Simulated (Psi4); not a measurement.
# UHF/6-31G(d) (spherical functions) run of C2HF2Ge (SMILES C#[C][Ge]([F])[F])

Aim: the vertical doublet–quartet gap of C2HF2Ge at UHF/6-31G* (spherical functions), from 2 runs. 

The calculation is run with Psi4 1.11.

2 further runs of the same task are left out: 2 set aside as unsound or not needed. Runs told in other sessions of the task aren't counted.

### 1 Starting point

C2HF2Ge has 6 atoms, charge 0, and is taken as a doublet. As SMILES, `C#[C][Ge]([F])[F]`. Geometry: relaxed at PBE0-D4/def2-TZVP.

Bond lengths: C1–C2 1.206 Å, C2–Ge3 1.892 Å, Ge3–F4 1.728 Å, Ge3–F5 1.728 Å, C1–H6 1.067 Å. Angles: C1–C2–Ge3 171.1°, C2–Ge3–F4 108.5°, C2–Ge3–F5 108.5°, F4–Ge3–F5 104.7°, C2–C1–H6 178.2°.

### 2 Energy and gradient at UHF/6-31G(d) (spherical functions)

Contents of job.inp:

```
memory 2200 mb

molecule {
  0 2
  C     -0.190100     0.518400     1.692900
  C     -0.131400     0.204200     0.530300
  Ge    -0.289600    -0.139700    -1.323100
  F     -0.276600    -1.850600    -1.565100
  F      1.142900     0.424100    -2.108200
  H     -0.213200     0.779700     2.727000
  units angstrom
  symmetry c1
}

set reference uhf
set puream true
set e_convergence 1e-09
set d_convergence 1e-08
set scf_type pk
set maxiter 100

gradient('hf/6-31G*')
```

On the command line:

```sh
$ psi4 -n 1 job.inp job.out
```

job.out:

```text
[...]
  Running in c1 symmetry.
[...]
  Nuclear repulsion =  338.439495053189944
[...]
  Multiplicity = 2
[...]
  Nalpha       = 32
  Nbeta        = 31
[...]
    Number of basis functions: 90
[...]
   @UHF iter   1: -2349.31065825563383   -4.17101e+00   2.55078e-02 ADIIS/DIIS
[...]
   @UHF iter  23: -2350.24752733999321   -5.91172e-12   7.73003e-09 DIIS
[...]
   @S^2 Observed:                7.622687295E-01
[...]
    Orbital Energies [Eh]
    ---------------------
    Alpha Occupied:
       1A   -405.333535     2A    -52.264087     3A    -46.355702
       4A    -46.353766     5A    -46.353370     6A    -26.279128
       7A    -26.279096     8A    -11.277482     9A    -11.253526
      10A     -7.297264    11A     -5.273951    12A     -5.269298
      13A     -5.268287    14A     -1.739304    15A     -1.730694
      16A     -1.722929    17A     -1.720058    18A     -1.719643
      19A     -1.561287    20A     -1.538340    21A     -1.052776
      22A     -0.815033    23A     -0.748805    24A     -0.674429
      25A     -0.672275    26A     -0.657432    27A     -0.633870
      28A     -0.614838    29A     -0.604506    30A     -0.449539
      31A     -0.432465    32A     -0.394336
[...]
  @UHF Final Energy: -2350.24752733999321
   => Energetics <=
    Nuclear Repulsion Energy =            338.4394950531899440
    One-Electron Energy =               -3949.3389822131061919
    Two-Electron Energy =                1260.6519598199229222
    Total Energy =                      -2350.2475273399932121
  UHF NO Occupations:
  HONO-2 :   30  A 1.9992180
  HONO-1 :   31  A 1.9954912
  HONO-0 :   32  A 1.0000000
  LUNO+0 :   33  A 0.0045088
  LUNO+1 :   34  A 0.0007820
[...]
 Multipole Moments:
 ------------------------------------------------------------------------------------
     Multipole            Electronic (a.u.)      Nuclear  (a.u.)        Total (a.u.)
 ------------------------------------------------------------------------------------
 L = 1.  Multiply by 2.5417464519 to convert [e a0] to [Debye]
 Dipole X            :         -1.8359159            1.0174442           -0.8184717
 Dipole Y            :         -0.5590315            1.2773611            0.7183296
 Dipole Z            :         -7.1370990            8.0078096            0.8707106
 Magnitude           :                                                    1.3942849
[...]
  -Total Gradient:
     Atom            X                  Y                   Z
    ------   -----------------  -----------------  -----------------
       1       -0.002056604920     0.005814879847     0.018979133176
       2        0.003271523180    -0.008066987319    -0.025260156856
       3       -0.010628977479     0.007826109811     0.005278014681
       4        0.000167924615    -0.011026530472    -0.001108127157
       5        0.009417844672     0.003731745633    -0.004651914729
       6       -0.000171710085     0.001720782514     0.006763050886
[...]
```

Wall time 14 s (1 thread of Intel Xeon Platinum 8259CL at 2.50GHz (Skylake/Cascade Lake), shared host); peak memory 0.33 GiB.

### 3 The quartet, same level

Contents of c2hf2ge.xyz:

```xyz
6
C2HF2Ge
C     -0.190100     0.518400     1.692900
C     -0.131400     0.204200     0.530300
Ge    -0.289600    -0.139700    -1.323100
F     -0.276600    -1.850600    -1.565100
F      1.142900     0.424100    -2.108200
H     -0.213200     0.779700     2.727000
```

Contents of calc.py:

```python
import psi4

psi4.set_memory('2200 MB')
psi4.set_num_threads(1)
psi4.core.set_output_file('output.dat', False)

with open('c2hf2ge.xyz') as f:
    atoms = ''.join(f.readlines()[2:])
mol = psi4.geometry('0 4\n' + atoms + 'symmetry c1')

psi4.set_options({
    'basis': '6-31G*',
    'reference': 'uhf',
    'puream': True,
    'e_convergence': 1e-09,
    'd_convergence': 1e-08,
    'scf_type': 'pk',
    'maxiter': 100,
})

result, w = psi4.gradient('scf', return_wfn=True)
psi4.oeprop(w, 'MAYER_INDICES', 'MULLIKEN_CHARGES', 'WIBERG_LOWDIN_INDICES', title='SCF')
print('gradient / Eh bohr^-1')
print(result.np.round(6))
print(f'energy = {w.energy():.10f} Eh')
```

On the command line:

```sh
$ python calc.py
```

output.dat, cut to the lines that bear on the results:

```text
[...]
  Running in c1 symmetry.
[...]
  Nuclear repulsion =  338.439495053189944
[...]
  Multiplicity = 4
[...]
  Nalpha       = 33
  Nbeta        = 30
[...]
    Number of basis functions: 90
[...]
   @UHF iter   1: -2348.95293640221917   -3.81329e+00   2.61944e-02 ADIIS/DIIS
[...]
   @UHF iter  25: -2350.08853611825771   -6.77574e-11   9.64037e-09 DIIS
[...]
   @S^2 Observed:                3.779177435E+00
[...]
  @UHF Final Energy: -2350.08853611825771
   => Energetics <=
    Nuclear Repulsion Energy =            338.4394950531899440
    One-Electron Energy =               -3949.4778333805852526
    Two-Electron Energy =                1260.9498022091374878
    Total Energy =                      -2350.0885361182577071
  UHF NO Occupations:
  HONO-2 :   31  A 1.0000000
  HONO-1 :   32  A 1.0000000
  HONO-0 :   33  A 1.0000000
  LUNO+0 :   34  A 0.0057163
  LUNO+1 :   35  A 0.0043765
[...]
 Multipole Moments:
 ------------------------------------------------------------------------------------
     Multipole            Electronic (a.u.)      Nuclear  (a.u.)        Total (a.u.)
 ------------------------------------------------------------------------------------
 L = 1.  Multiply by 2.5417464519 to convert [e a0] to [Debye]
 Dipole X            :         -1.8177881            1.0174442           -0.8003440
 Dipole Y            :         -0.5185484            1.2773611            0.7588127
 Dipole Z            :         -6.9201872            8.0078096            1.0876224
 Magnitude           :                                                    1.5489576
[...]
  -Total Gradient:
     Atom            X                  Y                   Z
    ------   -----------------  -----------------  -----------------
       1        0.006853125805    -0.058078670561    -0.225349960330
       2       -0.001915514104     0.054655841868     0.223917998740
       3       -0.007986429950     0.002074045171    -0.011927316595
       4       -0.002460342398    -0.006425551467     0.003683029247
       5        0.005219641304     0.005819873635     0.000737424339
       6        0.000289519326     0.001954461369     0.008938824598
[...]
  Mulliken Charges: (a.u.)
   Center  Symbol    Alpha    Beta     Spin     Total
       1     C     3.70573  2.43000  1.27573 -0.13572
       2     C     3.52959  2.62148  0.90811 -0.15107
       3    GE    15.87684 15.05989  0.81695  1.06327
[...]
```

On the terminal:

```text
gradient / Eh bohr^-1
[[ 0.006853 -0.058079 -0.22535 ]
 [-0.001916  0.054656  0.223918]
 [-0.007986  0.002074 -0.011927]
 [-0.00246  -0.006426  0.003683]
 [ 0.00522   0.00582   0.000737]
 [ 0.00029   0.001954  0.008939]]
energy = -2350.0885361183 Eh
```

It took 14 s on 1 thread of Intel Xeon Platinum 8259CL at 2.50GHz (Skylake/Cascade Lake), shared host; peak memory 0.33 GiB.

### 4 Results

Level: UHF/6-31G* (spherical functions).

```
                                        quantity           value
                           doublet: total energy  -2350.24753 Eh
                          doublet: dipole moment          3.54 D
     doublet: HOMO energy (highest over α and β)       -10.73 eV
      doublet: LUMO energy (lowest over α and β)         0.05 eV
                                   doublet: ⟨S²⟩           0.762
               doublet: largest force on an atom      1.374 eV/Å
                           quartet: total energy  -2350.08854 Eh
                          quartet: dipole moment          3.94 D
     quartet: HOMO energy (highest over α and β)        -6.84 eV
      quartet: LUMO energy (lowest over α and β)        -0.05 eV
                                   quartet: ⟨S²⟩           3.779
               quartet: largest force on an atom     11.972 eV/Å
vertical energy of the quartet above the doublet        4.326 eV
```

**Reading.** At this shape the quartet lies 4.33 eV (417 kJ/mol) above the doublet. The largest force (doublet) is 1.37 eV/Å: the shape isn't a stationary point for this species at this level. Mulliken charges (quartet) run from -0.54 on F4 to +1.06 on Ge3; they depend strongly on the basis.
